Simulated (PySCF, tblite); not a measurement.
# C₃H₅BrFSi radical: geometry, infrared bands and EPR parameters

What infrared bands and EPR parameters should C₃H₅BrFSi radical (`F[C@@H]1[SiH2][CH][C@@H]1Br`) show?

The runs use tblite 0.8.0 and PySCF 2.14.0, with density-fitted response routines of our own; the level of theory stands in each step. All values are computed, except where a source is named. Atoms count from 0, in the outputs and in this text.

## (1) The molecule as given

11 atoms, charge 0, multiplicity 2; geometry from: force field or distance geometry start.

Bonds of the start (Å): F0–C1 1.39, C1–Si2 1.89, Si2–C3 1.88, C3–C4 1.51, C4–Br5 1.91, C4–C1 1.53, C1–H6 1.09, Si2–H7 1.46, Si2–H8 1.44, C3–H9 1.13, C4–H10 1.12.

## (2) Relaxing the molecule with GFN2-xTB

Job settings and geometry (Å):

```
{"job": {"kind": "relax", "xc": "GFN2-xTB", "basis": "xTB"}, "charge": 0, "multiplicity": 2}
F     -0.540900    -1.804200    -0.186800
C     -0.251800    -0.540900    -0.686300
Si     1.386900     0.149600    -0.049500
C      0.027800     0.180100     1.241900
C     -0.879300     0.602400     0.110100
Br    -2.758000     0.487900     0.410900
H     -0.361500    -0.485300    -1.771000
H      1.706600     1.467000    -0.588700
H      2.453800    -0.796600     0.148200
H     -0.264000    -0.844300     1.625900
H     -0.514200     1.586900    -0.280600
```

Run with:

```console
$ OMP_NUM_THREADS=1 python probes_run.py task.json out
```

The driver reads the jobs from task.json and runs them one after another.

What it wrote:

```text
step      E/eV     max force
  0    -526.82375    2.106
  1    -526.98373    1.171
  2    -527.23554    1.236
  3    -527.35476    0.935
  4    -527.41671    0.736
  5    -527.45920    0.684
  6    -527.52720    0.786
  7    -527.58457    0.900
  8    -527.64261    0.851
  9    -527.69442    0.617
 10    -527.74077    0.533
 11    -527.78827    0.622
 12    -527.83134    0.546
 13    -527.86824    0.689
 14    -527.91367    0.499
 15    -527.90545    1.452
 16    -527.95953    0.470
 17    -527.97571    0.390
 18    -528.00916    0.409
 19    -528.01768    0.330
 20    -528.03598    0.299
 21    -528.04756    0.385
 22    -528.06777    0.444
 23    -528.08702    0.450
 24    -528.09871    0.479
 25    -528.11231    0.301
 26    -528.12036    0.286
 27    -528.13026    0.216
 28    -528.13489    0.220
 29    -528.13971    0.216
 30    -528.14561    0.234
 31    -528.15509    0.336
 32    -528.16618    0.393
 33    -528.17570    0.271
 34    -528.18124    0.223
 35    -528.18445    0.175
 36    -528.18729    0.141
 37    -528.18959    0.197
 38    -528.19206    0.176
 39    -528.19469    0.132
 40    -528.19912    0.158
 41    -528.20073    0.137
 42    -528.20320    0.129
 43    -528.20485    0.108
 44    -528.20685    0.132
 45    -528.20913    0.154
 46    -528.21127    0.165
 47    -528.21419    0.144
 48    -528.21625    0.161
 49    -528.21830    0.150
 50    -528.22037    0.092
 51    -528.22154    0.092
 52    -528.22220    0.082
 53    -528.22289    0.078
 54    -528.22401    0.062
 55    -528.22504    0.088
 56    -528.22572    0.078
 57    -528.22616    0.066
 58    -528.22652    0.060
 59    -528.22687    0.048
 60    -528.22722    0.057
 61    -528.22750    0.043
 62    -528.22770    0.038
 63    -528.22781    0.028
 64    -528.22788    0.021
 65    -528.22793    0.018
 66    -528.22799    0.021
 67    -528.22804    0.018
 68    -528.22807    0.013
 69    -528.22809    0.008
```

The steps of the relaxation: (not every step is listed)

```csv
step,energy from step 0 (eV),largest force (eV/Å)
0,0.0000,2.1060
1,-0.1600,1.1707
2,-0.4118,1.2360
3,-0.5310,0.9349
4,-0.5930,0.7361
5,-0.6354,0.6844
6,-0.7034,0.7862
7,-0.7608,0.8996
8,-0.8189,0.8514
13,-1.0445,0.6894
18,-1.1854,0.4086
23,-1.2633,0.4503
28,-1.3111,0.2196
33,-1.3519,0.2708
38,-1.3683,0.1760
43,-1.3811,0.1076
48,-1.3925,0.1606
53,-1.3991,0.0782
58,-1.4028,0.0601
63,-1.4041,0.0281
64,-1.4041,0.0208
65,-1.4042,0.0175
66,-1.4042,0.0210
67,-1.4043,0.0177
68,-1.4043,0.0135
69,-1.4043,0.0081
```

Distances of close pairs at the start and the end, largest changes first:

```
  bond  before (Å)  after (Å)  change (Å)
C4–Br5       1.906      2.060      +0.154
C1–Si2       1.889      1.948      +0.060
 C3–C4       1.511      1.452      -0.059
 C3–H9       1.132      1.077      -0.055
C4–H10       1.120      1.090      -0.031
Si2–H8       1.440      1.459      +0.019
 F0–C1       1.389      1.374      -0.015
Si2–C3       1.875      1.866      -0.010
```

The final coordinates are the input of the step that follows.

## (3) Infrared spectrum with GFN2-xTB

Job settings and geometry (Å):

```
{"job": {"kind": "ir", "xc": "GFN2-xTB", "basis": "xTB"}, "charge": 0, "multiplicity": 2}
F     -0.611596    -1.401291    -1.515498
C     -0.158982    -0.204489    -1.015545
Si     1.428980    -0.215588     0.113275
C      0.093902     0.669027     1.069966
C     -0.983502     0.365157     0.145622
Br    -2.197578    -1.072839     0.983691
H     -0.156613     0.489316    -1.862823
H      2.533248     0.598381    -0.383832
H      1.813203    -1.560966     0.525819
H     -0.043132     1.194687     1.999804
H     -1.712504     1.141275    -0.086444
```

What it wrote:

```text
mode    cm-1     km/mol
  1      47.8      1.04
  2     136.3      1.29
  3     197.5      6.45
  4     248.1      6.50
  5     306.5     13.31
  6     417.1      3.34
  7     445.3     43.11
  8     490.8     36.09
  9     527.9     21.44
 10     591.2     20.81
 11     618.0    130.44
 12     660.6     58.32
 13     753.7    232.15
 14     815.4     67.16
 15     940.5      2.32
 16    1021.0      5.81
 17    1071.2     57.53
 18    1102.4     16.42
 19    1119.7      6.65
 20    1193.6     11.68
 21    1234.2      0.14
 22    1287.4     10.19
 23    2292.1    385.32
 24    2303.0    123.21
 25    2920.0     29.70
 26    2949.1      9.95
 27    3096.1     12.48
```

The strongest bands and the atoms that carry them (share of the mass-weighted mode):

```csv
cm⁻¹,km/mol,atoms
445,43.1,"H7 34 %, H8 29 %, Si2 14 %"
618,130.4,"H8 27 %, H7 26 %, Si2 18 %, C4 14 %"
661,58.3,"C1 41 %, Si2 17 %, H6 11 %, C4 11 %"
754,232.2,"H8 48 %, H7 43 %"
815,67.2,"C3 41 %, H9 26 %, Si2 19 %"
1071,57.5,"H10 52 %, C1 19 %"
2292,385.3,"H7 65 %, H8 30 %"
2303,123.2,"H8 66 %, H7 32 %"
```

## (4) g tensor and hyperfine couplings: B3LYP/def2-TZVP-core+pcH-1

The job, as its differences from that of step 3:

```diff
@@ -1,2 +1,2 @@
-{"job": {"kind": "ir", "xc": "GFN2-xTB", "basis": "xTB"}, "charge": 0, "multiplicity": 2}
+{"job": {"kind": "epr", "basis": "pcH-1"}, "charge": 0, "multiplicity": 2}
 F     -0.611596    -1.401291    -1.515498
```

Method: UKS B3LYP, def2-TZVP-core on Br, pcH-1 on C F H Si, non-relativistic, mean-field spin-orbit, GIAO.

What it wrote:

```text
UKS, coarse grid
  cycle   1  E = -3080.72000384  |g| = 1.59e+00
  cycle   2  E = -3080.69422680  |g| = 7.22e-01
  cycle   3  E = -3080.73054154  |g| = 4.99e-01
  cycle   4  E = -3080.79325482  |g| = 7.99e-02
  cycle   5  E = -3080.79444350  |g| = 2.03e-02
  cycle   6  E = -3080.79457795  |g| = 8.91e-03
  cycle   7  E = -3080.79462413  |g| = 2.25e-03
  cycle   8  E = -3080.79462793  |g| = 9.55e-04
UKS, final grid
  cycle   1  E = -3080.79471038  |g| = 1.07e-03
  cycle   2  E = -3080.79470993  |g| = 1.50e-03
  cycle   3  E = -3080.79471096  |g| = 1.58e-04
  cycle   4  E = -3080.79471097  |g| = 9.18e-05
  cycle   5  E = -3080.79471098  |g| = 1.98e-05
E = -3080.79471098 Eh   <S^2> = 0.7573 (exact 0.7500)
g shifts (ppm)      1          2          3
  rmc          -176       -176       -176
  gc              6         60         48
  oz_so        -359        857      27564
  total        -528        742      27438
hyperfine (MHz)  atom isotope    a_iso     a_fc   dipolar eigenvalues
    0   19F      -2.36      -2.53     -5.64     -2.05      7.69
    1   13C       5.32       5.32     -1.02     -0.80      1.82
    2  29Si      38.36      38.43     -3.79     -0.72      4.51
    3   13C      76.72      76.48    -67.74    -65.92    133.66
    4   13C     -22.23     -21.79     -8.19      1.99      6.21
    5  79Br     153.72     113.30   -190.07   -178.32    368.39
    6    1H      -2.06      -2.04     -2.34     -2.06      4.40
    7    1H      33.80      33.80     -2.91     -1.71      4.61
    8    1H      61.91      61.92     -2.85     -1.41      4.26
    9    1H     -50.20     -50.26    -31.27     -1.73     32.99
   10    1H      67.74      67.90     -5.01     -1.74      6.75
```

Wall time 1.9 min (1 thread of Arm Neoverse V2, shared host); peak memory 1.2 GiB.

Principal g values 2.00179, 2.00306, 2.02976; g(iso) = 2.01154, against 2.00232 for a free electron.

Hyperfine couplings, nucleus by nucleus at this fixed geometry (no averaging over rotations):

```
nuclei  isotope  a(iso) (MHz)  a(iso) (G, at g = 2.0023)  largest dipolar term (MHz)
   Br5     79Br         153.7                       54.9                       368.4
    C3      13C          76.7                       27.4                       133.7
   H10       1H          67.7                       24.2                         6.8
    H8       1H          61.9                       22.1                         4.3
    H9       1H         -50.2                      -17.9                        33.0
   Si2     29Si          38.4                       13.7                         4.5
    H7       1H          33.8                       12.1                         4.6
    C4      13C         -22.2                       -7.9                        -8.2
    C1      13C           5.3                        1.9                         1.8
    F0      19F          -2.4                       -0.8                         7.7
    H6       1H          -2.1                       -0.7                         4.4
```

Mulliken spin populations:

```csv
atom,value (e)
F0,0.00
C1,0.00
Si2,-0.03
C3,0.87
C4,-0.09
Br5,0.21
H6,0.00
H7,0.02
H8,0.04
H9,-0.03
H10,0.03
```

In first order the couplings over 0.8 MHz of 79Br, 1H, 19F give 256 distinct lines over 242.4 G.

Orbitals, density, ELF and potential are computed afterwards from the orbital file.

ELF in a plane through or near 4 of the atoms.

Values, 10 rows by 14 columns:
```
0.00 0.00 0.00 0.00 0.00 0.00 0.00 0.00 0.00 0.00 0.00 0.00 0.00 0.00
0.00 0.00 0.00 0.00 0.00 0.00 0.00 0.06 0.03 0.00 0.00 0.00 0.00 0.00
0.00 0.00 0.00 0.00 0.00 0.02 0.42 0.99 0.98 0.06 0.00 0.00 0.00 0.00
0.00 0.00 0.02 0.12 0.10 0.37 0.62 0.92 0.80 0.02 0.01 0.01 0.00 0.00
0.00 0.02 0.63 0.97 0.72 0.16 0.91 0.47 0.87 0.44 0.06 0.06 0.03 0.00
0.00 0.02 0.66 0.97 0.62 0.10 0.75 0.65 0.48 0.64 0.09 0.07 0.04 0.00
0.00 0.00 0.03 0.11 0.16 0.64 0.70 0.22 0.36 0.03 0.02 0.02 0.01 0.00
0.00 0.00 0.00 0.00 0.01 0.01 0.08 0.32 0.33 0.01 0.00 0.00 0.00 0.00
0.00 0.00 0.00 0.00 0.00 0.00 0.01 0.09 0.06 0.00 0.00 0.00 0.00 0.00
0.00 0.00 0.00 0.00 0.00 0.00 0.00 0.00 0.00 0.00 0.00 0.00 0.00 0.00
```
The map spans 10.2 Å across and 9.8 Å up, centred on the molecule. Atoms in the plane (x, y in Å): C1 (0.0, -1.0), C3 (0.1, 1.3), C4 (1.0, 0.2), H9 (0.4, 2.3).

log10 of the density (e/Å³) in the same plane.

Ten even steps from ' ' (-4.0) to '@' (1.4):
```
                                                        
                                                        
                      ....::::::::..                    
                  ..::::--========--::..                
              ....::--====++****++==--::..              
        ....::::----==++**######**++----::::....        
      ..::::----====++****######**++==------::....      
    ..::--==++++++++**####@@@@####**++======--::::..    
  ..::----++**********##############**++++==----::....  
  ..::--==++**######%%##****####@@%%##**++++==--::....  
  ..::--==++******##############%%####**++====--::....  
    ..::--====++++****####%%@@####**++++====--::::..    
      ..::----====++++**##%%@@##**++====------::....    
        ....::::----==++****##****++----::::....        
            ....::::--==++********==--::....            
                  ..::--==++++++++==::..                
                    ..::----====--::..                  
                          ......                        
                                                        
                                                        
```
The map spans 10.2 Å across and 9.8 Å up, centred on the molecule. Atoms in the plane (x, y in Å): C1 (0.0, -1.0), C3 (0.1, 1.3), C4 (1.0, 0.2), H9 (0.4, 2.3).

On the surface of density 0.002 e/bohr³ the electrostatic potential runs from -1.29 V near F0 to 1.70 V near Si2.

The spin density lies nearest to C3 57 %; Br5 19 %; H9 7 %.

## (5) Outcome

```
                                                                  quantity                   value
                                 strongest single infrared mode (GFN2-xTB)   2292 cm⁻¹, 385 km/mol
                                              zero-point energy (GFN2-xTB)           41.2 kcal/mol
                                                            g(iso) (B3LYP)                 2.01154
                                                                      ⟨S²⟩      0.757 (exact 0.75)
                                                            largest a(iso)  79Br on Br5, 153.7 MHz
potential on the surface of density 0.002 e/bohr³, 1st and 99th percentile      -1.29 V and 1.70 V
```

The optimisation took 69 steps and gained 1.404 eV; among the close pairs (by a distance rule), C4–Br5 changed most, from 1.906 to 2.060 Å. No mode is imaginary among the 27: a minimum at this level. The strongest single mode, at 2292 cm⁻¹, moves mainly H7. Unscaled tight-binding wavenumbers are off by several per cent, some by more. Its intensities can rank the bands wrongly. Most of the unpaired spin sits on C3 (0.87 e). The isotropic g lies 9.2 ppt above the free-electron value. The hyperfine terms hold no scalar relativity, which the heavier nuclei need. 
